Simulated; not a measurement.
**Cr (bcc): the equilibrium volume**

Aim: the volume at which the pressure of Cr (bcc) vanishes.

Program: an electronic-structure code. Level of theory: DFT PBEsol, scalar-relativistic, plane waves, PAW. These are calculated values, not measurements.

## 1. The starting structure

It takes space group Im-3m (No. 229, cubic). The conventional cell has a = 2.880 Å, b = 2.880 Å, c = 2.880 Å, α = 90.00°, β = 90.00°, γ = 90.00°. Cr (site symmetry m-3m) is surrounded by 8 Cr at 2.49 Å.

Coordinates:

```cif
data_structure
_symmetry_space_group_name_H-M 'Im-3m'
_symmetry_Int_Tables_number 229
_cell_length_a 2.8800
_cell_length_b 2.8800
_cell_length_c 2.8800
_cell_angle_alpha 90.000
_cell_angle_beta 90.000
_cell_angle_gamma 90.000
_cell_volume 23.89
loop_
_atom_site_label
_atom_site_type_symbol
_atom_site_symmetry_multiplicity
_atom_site_Wyckoff_symbol
_atom_site_fract_x
_atom_site_fract_y
_atom_site_fract_z
_atom_site_occupancy
Cr1 Cr 2 a 0.00000 0.00000 0.00000 1
```

The moments start at Cr 2.00 μB.

## 2. The first run

Contents of input.yaml:

```yaml
crystal:
  lattice:
    - [-1.44, 1.44, 1.44]
    - [1.44, -1.44, 1.44]
    - [1.44, 1.44, -1.44]
  atoms:
    - { symbol: Cr, position: [0.0, 0.0, 0.0], spin: 2.0 }
basis:
  ecutwfc: 420
  ecutrho_ratio: 4
kpoints:
  mp_grid: { grid: [20, 20, 20] }
hamiltonian:
  xc: pbesol
scf:
  occupations: { method: gaussian, width: 0.05 }
output:
  forces: true
  stress: true
  eigenvalues: true
  populations: true
magnetization:
  spin_polarized: true
```

What it wrote:

```text
Warning: RAYON_NUM_THREADS=4 ignored (pool sized by the plan → 4); use --threads N
Engine: dft, x86_64-unknown-linux-gnu
Pseudopotentials: kind: paw
Pseudopotential: Cr, paw, valence charge 14, recommended cutoff 420 eV (normal), Cr.paw
Functional definition: PBEsol
  exchange = pbesol_x
  correlation = pbesol_c
Crystal: 1 atoms, lattice volume = 11.944 Å³
Basis set: ecut = 420 eV, 225 PW (Γ), exchange–correlation on 36×36×36 points (8 copies of the dense FFT grid, shifted against one another)
Bands: 12, of which v1, the nominal top of the filled ones, is band 7 counted from 1 (6 counted from 0)
Symmetry: 48 space group operations
Space group: Im-3m (ITA 229), of the structure as read, at distance tolerance 2.3e-5 Å
Magnetic group: BNS 229.140 (UNI 1642), of the structure as read, at distance tolerance 2.3e-5 Å
k-points: 256 of 8000
Non-local potential: Cr, projectors of the file, l = 0: 3, l = 1: 2, l = 2: 3, l = 3: 1
PAW form: soft (Blöchl's): semilocal exchange-correlation on the pseudo side does not see the compensation charge
PAW frozen core: Cr, regenerated for the run's functional, and the local potential with it (the file was generated under x = pbe(κ = 0.804, μ = 0.2195149727645171), c = pbe(β = 0.06672455060314922))
PAW one-centre angular grid: Cr, 590 points (default); XC on 64 Gauss nodes
Initial density: superposition of atomic densities (chi_scale 0.1, normalization cell)
Starting moments: Σ|m| = 2 μB on 1 of 1 site
Initial wavefunctions: pseudopotential atomic-orbital guess
Functional: x = pbesol(κ = 0.804, μ = 0.12345679012345678), c = pbesol(β = 0.046)
SCF iter   1: F=—  HF=-3352.214921 eV  |F-HF|=—  |Δ(HF+E_count)|=         —  Δρ=2.75e-1 (↑2.75e-1 ↓8.65e-2)  dr2=6.26e0  dr2_m=2.80e0  M=0.049 μB ∫|m|=0.054 μB  β_m=0.30  ethr=3.10e-3  ⟨swp⟩=3.9  Hψ=28861  notcnv=0
Mixer restart at iter 1: flushing history
preconditioner: auto → none  [metal: Δε(μ)=0.018 eV  Ē_g=10.029 eV  σ=0.050 eV  W_gap=0.20  n_scr=0 (ndim 8)  ℏωp=26.3 eV  f_vac=0.000  D(μ)=0.46/eV (n_scr^D=0)]
SCF iter   2: F=—  HF=-3349.483315 eV  |F-HF|=—  |Δ(HF+E_count)|=    2.73e0  Δρ=1.27e-1 (↑1.27e-1 ↓9.69e-2)  dr2=2.89e-1  dr2_m=1.31e0  M=0.081 μB ∫|m|=0.081 μB  β_m=0.39  ethr=3.10e-3  ⟨swp⟩=2.0  Hψ=15939  notcnv=0  defer=463
SCF iter   3: F=—  HF=-3349.197639 eV  |F-HF|=—  |Δ(HF+E_count)|=   2.86e-1  Δρ=5.66e-2 (↑5.66e-2 ↓5.21e-2)  dr2=2.48e-2  dr2_m=3.12e-1  M=0.059 μB ∫|m|=0.059 μB  β_m=0.55  ethr=2.06e-3  ⟨swp⟩=2.0  Hψ=10063  notcnv=0  defer=451
SCF iter   4: F=—  HF=-3349.150030 eV  |F-HF|=—  |Δ(HF+E_count)|=   4.76e-2  Δρ=3.62e-3 (↑2.66e-3 ↓3.62e-3)  dr2=9.11e-4  dr2_m=8.60e-4  M=0.011 μB ∫|m|=0.011 μB  β_m=0.77  ethr=1.77e-4  ⟨swp⟩=2.5  Hψ=10642  notcnv=0  defer=451
SCF iter   5: F=—  HF=-3349.150669 eV  |F-HF|=—  |Δ(HF+E_count)|=   6.40e-4  Δρ=8.90e-4 (↑8.90e-4 ↓6.07e-4)  dr2=2.12e-4  dr2_m=6.38e-6  M=0.001 μB ∫|m|=0.002 μB  β_m=0.83  ethr=6.51e-6  ⟨swp⟩=1.2  Hψ=6395  notcnv=0  defer=451
SCF iter   6: F=—  HF=-3349.150646 eV  |F-HF|=—  |Δ(HF+E_count)|=   2.34e-5  Δρ=9.93e-5 (↑7.32e-5 ↓9.93e-5)  dr2=3.19e-7  dr2_m=6.81e-7  M=0.000 μB ∫|m|=0.000 μB  β_m=0.92  ethr=1.51e-6  ⟨swp⟩=2.4  Hψ=8252  notcnv=0  defer=451
SCF iter   7: F=—  HF=-3349.150644 eV  |F-HF|=—  |Δ(HF+E_count)|=   1.64e-6  Δρ=2.74e-5 (↑1.32e-5 ↓2.74e-5)  dr2=6.59e-8  dr2_m=2.80e-8  M=0.000 μB ∫|m|=0.000 μB  β_m=0.96  ethr=2.28e-9  ⟨swp⟩=2.0  Hψ=9720  notcnv=0  defer=451
SCF iter   8: F=—  HF=-3349.150644 eV  |F-HF|=—  |Δ(HF+E_count)|=  2.65e-10  Δρ=2.03e-6 (↑1.77e-6 ↓2.03e-6)  dr2=2.31e-11  dr2_m=3.75e-10  M=0.000 μB ∫|m|=0.000 μB  β_m=0.98  ethr=4.71e-10  ⟨swp⟩=2.9  Hψ=9732  notcnv=0  defer=451
SCF iter   9: F=—  HF=-3349.150644 eV  |F-HF|=—  |Δ(HF+E_count)|=  9.64e-11  Δρ=3.52e-7 (↑3.52e-7 ↓1.53e-7)  dr2=1.86e-11  dr2_m=2.66e-12  M=0.000 μB ∫|m|=0.000 μB  β_m=0.99  ethr=1.00e-12  ⟨swp⟩=2.5  Hψ=9715  notcnv=0  defer=451
SCF iter  10: F=-3349.150644 eV  HF=-3349.150644 eV  |F-HF|=1.36e-12  |Δ(HF+E_count)|=  5.00e-12  Δρ=8.30e-8 (↑1.81e-8 ↓8.30e-8)  dr2=6.71e-13  dr2_m=1.86e-13  M=0.000 μB ∫|m|=0.000 μB  ethr=1.00e-12  ⟨swp⟩=4.3  Hψ=20897  notcnv=0
SCF 1 converged in 10 iterations: F = -3349.150644 eV  dr2 = 6.71e-13
WARN: the starting moments were not kept: the SCF closed with an absolute magnetisation of 3.8e-7 μB, where they sum to 2 μB in size (1 site). That is at most 0.1 of that sum. Measured as dr2_m measures the in/out step, that magnetisation stands 1.5e-13 eV from none, at or under the dr2_threshold of 1.0e-7 eV: it is no larger than a step whose dr2_m would equal this threshold. The system may hold no moment; this SCF shows only that its start led to no more than that. To try another start: raise the starting moments (crystal.atoms[].spin, magnetization.per_species, magnetization.initial_magnetization, or on a non-collinear deck that types none of these the spinor_matrix: blocks that start its atoms; where the total moment is fixed, keep their sum and leave initial_magnetization as it is; typed ones take the place of any that the run laid by itself, positive ones on a crystal's lanthanoids without a Hubbard term where scf.initial_density.shell_occupations: [] is typed) or, if the notice of its spin-set hold's release reads "site moments contracting" or "site moments show no strong build", lengthen the hold (scf.mixing.spin_hold: { on: { confirm: 4 } }). Each may lead to a state that holds a moment. A second SCF, from the converged charge density, with the starting moments and any scf.initial_density.shell_occupations laid on it anew, would have followed, and was not run: the deck does not ask for one (magnetization.retry_lost_moments is false, the default). To let it run, set magnetization.retry_lost_moments: true and run the deck again, where that key's refused combinations let it; where memory then withholds it, that run's warning says so.
SCF converged after 10 iterations
Magnetization: 0.0000 μB (7.0000 up, 7.0000 down)
Absolute magnetization: 0.0000 μB (∫|ρ↑−ρ↓|, with the PAW one-centre terms)
Spin contamination: 0.0000 ħ² per cell (⟨S²⟩ above its minimum at these occupations)
Per-site moments (μB) at R_I (Å): [(3.383121413916338e-7, 1.0288381796959132)]
Free energy (F): -3349.150644 eV
Harris-Foulkes:  -3349.150644 eV  (|F-HF|=1.36e-12)
Internal energy: -3349.149529 eV  (E = F + TS)
E sigma→0 (E₀):  -3349.150087 eV
Entropy (-TS):   -0.001116 eV (-1.116 meV/atom)
Fermi energy:    18.573112 eV
--- Per-component energies (eV) ---
  E_band       = -155.259990
  E_kinetic    = 342.378643
  E_local      = -1203.907936  (includes V_loc(G=0)·N_el)
  E_nonlocal   = 79.524481
  E_hartree    = 521.313859
  E_xc         = -138.888597
  E_vxc        = -177.946579  (∫ρ·V_xc dr)
  E_paw        = -1166.549860  (= ΣΔE_a)
  E_vpaw       = -237.936650  (= ΣTr[D̂ρ^β])
  E_aug_tail   = 0.000369  (compensation charges beyond the density's cutoff)
  E_ewald      = -1783.180488
  E_core_change = 0.160000  (= ΣΔE_core)
  E_smearing   = -0.001116  (= −TS)
  E_closure    = -0.000000  (closes the sum)
  Σ components = -3349.150644   (vs F -3349.150644, Δ=0.00e0)
--- Forces (eV/Å), atoms counted from 1 ---
  atom   1  Cr    -0.00000000    -0.00000000     0.00000000
  max |Σ_I F_I| component: 1.07e-31 eV/Å
--- Stress (GPa, compression-positive) ---
      -16.930371       0.000000      -0.000000
       -0.000000     -16.930371      -0.000000
       -0.000000       0.000000     -16.930371
  P = ⅓ Tr σ = -16.9304 GPa (-169.304 kbar)
--- Band table (eV; the first three rows and the last of 512) ---
  k-point 0 ↑: bands = ["-53.0849", "-24.0246", "-24.0246", "-24.0246", "10.7575", "17.6872", "17.6872", "17.6872", "19.6363", "19.6363", "40.5567", "40.5567"]
  k-point 1 ↑: bands = ["-53.0804", "-24.0459", "-24.0312", "-24.0247", "10.8644", "17.6461", "17.6809", "17.7593", "19.5898", "19.6392", "40.2587", "40.5169"]
  k-point 2 ↑: bands = ["-53.0674", "-24.1077", "-24.0504", "-24.0250", "11.1785", "17.5285", "17.6521", "17.9719", "19.4753", "19.6491", "39.4321", "40.3281"]
  k-point 255 ↓: bands = ["-52.7707", "-24.6038", "-24.6038", "-24.6038", "14.3908", "14.3908", "20.9303", "20.9303", "20.9303", "28.7831", "28.7831", "28.7831"]
--- Löwdin populations: 1 site ---
  site symbol       q [e]    m [muB]
     0     Cr     13.8979     0.0000
  spilling = 0.007295 (of n_electrons = 14.000000)
```

Run time: 2.8 s. Hardware: 4 threads of an x86-64 CPU, shared host; peak memory 0.41 GiB.

In short: volume 11.944 Å³/atom, pressure -16.93 GPa, a metal on this mesh, no moment left.

## 3. Volume 10.750 Å³/atom

input.yaml, as its differences from that of step 2:

```diff
@@ -2,7 +2,7 @@
   lattice:
-    - [-1.44, 1.44, 1.44]
-    - [1.44, -1.44, 1.44]
-    - [1.44, 1.44, -1.44]
+    - [-1.3903047138, 1.3903047138, 1.3903047138]
+    - [1.3903047138, -1.3903047138, 1.3903047138]
+    - [1.3903047138, 1.3903047138, -1.3903047138]
   atoms:
-    - { symbol: Cr, position: [0.0, 0.0, 0.0], spin: 2.0 }
+    - { symbol: Cr, position: [0.0, 0.0, 0.0], spin: 0.05 }
 basis:
```

What it wrote:

```text
Warning: RAYON_NUM_THREADS=4 ignored (pool sized by the plan → 4); use --threads N
[... 6 set-up lines as earlier in the session ...]
Crystal: 1 atoms, lattice volume = 10.750 Å³
Basis set: ecut = 420 eV, 201 PW (Γ), exchange–correlation on 36×36×36 points (8 copies of the dense FFT grid, shifted against one another)
Bands: 12, of which v1, the nominal top of the filled ones, is band 7 counted from 1 (6 counted from 0)
[... 1 set-up line as earlier in the session ...]
Space group: Im-3m (ITA 229), of the structure as read, at distance tolerance 2.2e-5 Å
Magnetic group: BNS 229.140 (UNI 1642), of the structure as read, at distance tolerance 2.2e-5 Å
k-points: 256 of 8000
[... 5 set-up lines as earlier in the session ...]
Starting moments: Σ|m| = 0.05 μB on 1 of 1 site
[... 2 set-up lines as earlier in the session ...]
SCF iter   1: F=—  HF=-3352.218618 eV  |F-HF|=—  |Δ(HF+E_count)|=         —  Δρ=1.38e-1 (↑1.38e-1 ↓1.31e-1)  dr2=6.13e0  dr2_m=1.79e-3  M=0.001 μB ∫|m|=0.001 μB  β_m=0.30  ethr=3.10e-3  ⟨swp⟩=4.0  Hψ=28722  notcnv=0
Mixer restart at iter 1: flushing history
preconditioner: auto → none  [metal: Δε(μ)=0.008 eV  Ē_g=11.013 eV  σ=0.050 eV  W_gap=0.09  n_scr=0 (ndim 8)  ℏωp=27.7 eV  f_vac=0.000  D(μ)=0.23/eV (n_scr^D=0)]
SCF iter   2: F=—  HF=-3349.358441 eV  |F-HF|=—  |Δ(HF+E_count)|=    2.86e0  Δρ=3.40e-2 (↑3.40e-2 ↓3.07e-2)  dr2=3.22e-1  dr2_m=8.48e-4  M=0.001 μB ∫|m|=0.001 μB  β_m=0.34  ethr=3.10e-3  ⟨swp⟩=2.1  Hψ=16011  notcnv=0  defer=477
SCF iter   3: F=—  HF=-3349.177407 eV  |F-HF|=—  |Δ(HF+E_count)|=   1.81e-1  Δρ=1.48e-2 (↑1.42e-2 ↓1.48e-2)  dr2=2.33e-2  dr2_m=2.80e-4  M=0.002 μB ∫|m|=0.002 μB  β_m=0.58  ethr=2.30e-3  ⟨swp⟩=2.2  Hψ=10303  notcnv=0  defer=464
SCF iter   4: F=—  HF=-3349.180817 eV  |F-HF|=—  |Δ(HF+E_count)|=   3.41e-3  Δρ=1.36e-3 (↑1.36e-3 ↓1.23e-3)  dr2=2.22e-4  dr2_m=1.17e-5  M=0.001 μB ∫|m|=0.001 μB  β_m=0.79  ethr=1.67e-4  ⟨swp⟩=2.0  Hψ=11565  notcnv=0  defer=464
SCF iter   5: F=—  HF=-3349.182705 eV  |F-HF|=—  |Δ(HF+E_count)|=   1.89e-3  Δρ=1.70e-3 (↑1.64e-3 ↓1.70e-3)  dr2=8.97e-4  dr2_m=1.28e-7  M=0.000 μB ∫|m|=0.000 μB  β_m=0.79  ethr=1.59e-6  ⟨swp⟩=2.0  Hψ=9734  notcnv=0  defer=464
SCF iter   6: F=—  HF=-3349.182754 eV  |F-HF|=—  |Δ(HF+E_count)|=   4.87e-5  Δρ=1.53e-4 (↑1.53e-4 ↓1.49e-4)  dr2=8.25e-6  dr2_m=5.28e-10  M=0.000 μB ∫|m|=0.000 μB  β_m=0.90  ethr=1.59e-6  ⟨swp⟩=2.0  Hψ=10601  notcnv=0  defer=464
SCF iter   7: F=—  HF=-3349.182767 eV  |F-HF|=—  |Δ(HF+E_count)|=   1.27e-5  Δρ=3.66e-5 (↑3.66e-5 ↓3.49e-5)  dr2=4.40e-7  dr2_m=1.10e-10  M=-0.000 μB ∫|m|=0.000 μB  β_m=0.93  ethr=5.89e-8  ⟨swp⟩=2.4  Hψ=8464  notcnv=0  defer=464
SCF iter   8: F=—  HF=-3349.182767 eV  |F-HF|=—  |Δ(HF+E_count)|=   1.16e-7  Δρ=3.13e-6 (↑3.13e-6 ↓3.00e-6)  dr2=3.32e-9  dr2_m=9.11e-13  M=-0.000 μB ∫|m|=0.000 μB  β_m=0.96  ethr=3.14e-9  ⟨swp⟩=2.6  Hψ=8864  notcnv=0  defer=464
SCF iter   9: F=-3349.182767 eV  HF=-3349.182767 eV  |F-HF|=1.91e-11  |Δ(HF+E_count)|=   1.14e-9  Δρ=2.80e-7 (↑2.80e-7 ↓2.57e-7)  dr2=2.55e-11  dr2_m=4.34e-14  M=-0.000 μB ∫|m|=0.000 μB  ethr=2.37e-11  ⟨swp⟩=4.5  Hψ=23689  notcnv=0
SCF 1 converged in 9 iterations: F = -3349.182767 eV  dr2 = 2.55e-11
WARN: the starting moments were not kept: the SCF closed with an absolute magnetisation of 1.4e-7 μB, where they sum to 0.05 μB in size (1 site). That is at most 0.1 of that sum. Measured as dr2_m measures the in/out step, that magnetisation stands 1.6e-14 eV from none, at or under the dr2_threshold of 1.0e-7 eV: it is no larger than a step whose dr2_m would equal this threshold. The system may hold no moment; this SCF shows only that its start led to no more than that. To try another start: raise the starting moments (crystal.atoms[].spin, magnetization.per_species, magnetization.initial_magnetization, or on a non-collinear deck that types none of these the spinor_matrix: blocks that start its atoms; where the total moment is fixed, keep their sum and leave initial_magnetization as it is; typed ones take the place of any that the run laid by itself, positive ones on a crystal's lanthanoids without a Hubbard term where scf.initial_density.shell_occupations: [] is typed) or, if the notice of its spin-set hold's release reads "site moments contracting" or "site moments show no strong build", lengthen the hold (scf.mixing.spin_hold: { on: { confirm: 4 } }). Each may lead to a state that holds a moment. A second SCF, from the converged charge density, with the starting moments and any scf.initial_density.shell_occupations laid on it anew, would have followed, and was not run: the deck does not ask for one (magnetization.retry_lost_moments is false, the default). To let it run, set magnetization.retry_lost_moments: true and run the deck again, where that key's refused combinations let it; where memory then withholds it, that run's warning says so.
SCF converged after 9 iterations
Magnetization: -0.0000 μB (7.0000 up, 7.0000 down)
Absolute magnetization: 0.0000 μB (∫|ρ↑−ρ↓|, with the PAW one-centre terms)
Spin contamination: 0.0000 ħ² per cell (⟨S²⟩ above its minimum at these occupations)
Per-site moments (μB) at R_I (Å): [(-1.0928760798961602e-7, 0.993332340950444)]
Free energy (F): -3349.182767 eV
Harris-Foulkes:  -3349.182767 eV  (|F-HF|=1.91e-11)
Internal energy: -3349.181973 eV  (E = F + TS)
E sigma→0 (E₀):  -3349.182370 eV
Entropy (-TS):   -0.000794 eV (-0.794 meV/atom)
Fermi energy:    20.998822 eV
--- Per-component energies (eV) ---
  E_band       = -122.839395
  E_kinetic    = 345.678941
  E_local      = -1112.135299  (includes V_loc(G=0)·N_el)
  E_nonlocal   = 80.485021
  E_hartree    = 491.039057
  E_xc         = -140.066811
  E_vxc        = -179.527207  (∫ρ·V_xc dr)
  E_paw        = -1167.424396  (= ΣΔE_a)
  E_vpaw       = -239.419049  (= ΣTr[D̂ρ^β])
  E_aug_tail   = 0.000307  (compensation charges beyond the density's cutoff)
  E_ewald      = -1846.918792
  E_core_change = 0.160000  (= ΣΔE_core)
  E_smearing   = -0.000794  (= −TS)
  E_closure    = -0.000000  (closes the sum)
  Σ components = -3349.182767   (vs F -3349.182767, Δ=0.00e0)
--- Forces (eV/Å), atoms counted from 1 ---
  atom   1  Cr     0.00000000     0.00000000     0.00000000
  max |Σ_I F_I| component: 8.22e-33 eV/Å
--- Stress (GPa, compression-positive) ---
       10.932473      -0.000000      -0.000000
       -0.000000      10.932473       0.000000
       -0.000000       0.000000      10.932473
  P = ⅓ Tr σ = 10.9325 GPa (109.325 kbar)
--- Band table (eV; the first three rows and the last of 512) ---
  k-point 0 ↑: bands = ["-50.7122", "-21.4553", "-21.4553", "-21.4553", "12.8138", "19.9669", "19.9669", "19.9669", "22.2057", "22.2057", "43.8038", "43.8038"]
  k-point 1 ↑: bands = ["-50.7054", "-21.4853", "-21.4644", "-21.4556", "12.9314", "19.9187", "19.9594", "20.0503", "22.1498", "22.2091", "43.5568", "43.7791"]
  k-point 2 ↑: bands = ["-50.6859", "-21.5720", "-21.4907", "-21.4563", "13.2753", "19.7807", "19.9253", "20.2962", "22.0131", "22.2207", "42.8516", "43.6359"]
  k-point 255 ↓: bands = ["-50.2417", "-22.2482", "-22.2482", "-22.2482", "16.1385", "16.1385", "23.7254", "23.7254", "23.7254", "32.1863", "32.1863", "32.1863"]
--- Löwdin populations: 1 site ---
  site symbol       q [e]    m [muB]
     0     Cr     13.9075    -0.0000
  spilling = 0.006604 (of n_electrons = 14.000000)
```

It took 2.5 s on 4 threads of an x86-64 CPU, shared host; peak memory 0.41 GiB.

This gives: volume 10.750 Å³/atom, pressure 10.93 GPa, a metal on this mesh, no moment left.

[end of part 1 of 2]
